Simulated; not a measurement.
# ScPdGe: the cost of one run

Computed with an electronic-structure code (DFT PBE, scalar-relativistic, plane waves, PAW, unless a step's input says otherwise).

## Step 1: The structure to begin with

It takes space group P-62m (No. 189, hexagonal). Conventional cell: a = 6.729 Å, b = 6.729 Å, c = 3.938 Å, α = 90.00°, β = 90.00°, γ = 120.00°. Sc (site symmetry m2m) is surrounded by 5 Ge at 2.81 to 2.85 Å and 6 Pd at 2.96 to 3.17 Å. Around Ge (site symmetry -6) lie 3 Pd at 2.58 Å and 6 Sc at 2.81 Å. Ge (site symmetry -62m) has 6 Pd at 2.58 Å and 3 Sc at 2.85 Å as nearest neighbours. Around Pd (site symmetry m2m) lie 4 Ge at 2.58 Å and 2 Pd at 2.90 Å and 2 Sc at 2.96 Å.

As a file:

```cif
data_structure
_symmetry_space_group_name_H-M 'P-62m'
_symmetry_Int_Tables_number 189
_cell_length_a 6.7289
_cell_length_b 6.7289
_cell_length_c 3.9379
_cell_angle_alpha 90.000
_cell_angle_beta 90.000
_cell_angle_gamma 120.000
_cell_volume 154.41
loop_
_atom_site_label
_atom_site_type_symbol
_atom_site_symmetry_multiplicity
_atom_site_Wyckoff_symbol
_atom_site_fract_x
_atom_site_fract_y
_atom_site_fract_z
_atom_site_occupancy
Sc1 Sc 3 f 0.00000 0.57662 0.00000 1
Ge1 Ge 2 d 0.33333 0.66667 0.50000 1
Ge2 Ge 1 a 0.00000 0.00000 0.00000 1
Pd1 Pd 3 g 0.00000 0.24877 0.50000 1
```

## Step 2: Full relaxation

input.yaml

```yaml
crystal:
  lattice:
    - [6.7288776322, 0.0, 0.0]
    - [-3.3644388161, 5.8273789684, 0.0]
    - [0.0, 0.0, 3.9378605]
  atoms:
    - { symbol: Sc, position: [0.0, 0.57661535, 0.0] }
    - { symbol: Sc, position: [0.42338465, 0.42338465, 0.0] }
    - { symbol: Sc, position: [0.57661535, 0.0, 0.0] }
    - { symbol: Ge, position: [0.33333333, 0.66666667, 0.5] }
    - { symbol: Ge, position: [0.66666667, 0.33333333, 0.5] }
    - { symbol: Ge, position: [0.0, 0.0, 0.0] }
    - { symbol: Pd, position: [0.0, 0.24876972, 0.5] }
    - { symbol: Pd, position: [0.75123028, 0.75123028, 0.5] }
    - { symbol: Pd, position: [0.24876972, 0.0, 0.5] }
basis:
  ecutwfc: 420
  ecutrho_ratio: 4
kpoints:
  mp_grid: { grid: [6, 6, 8] }
hamiltonian:
  xc: pbe
scf:
  occupations: { method: gaussian, width: 0.05 }
output:
  forces: true
  stress: true
  eigenvalues: true
relax:
  f_tol: 0.01
  max_steps: 60
  cell: { stress_tol: 0.04 }
```

Launch:

```
dft run input.yaml --threads 2 --pin off --max-ram 5120MiB --backend cpu --events-out ev --progress --plain --runs-dir out
```

**Question.** How long does this run take on 2 threads of AMD EPYC (Zen 3), shared host, and how much memory does it need?

About 4.4 min, with a peak of 0.7 GiB.
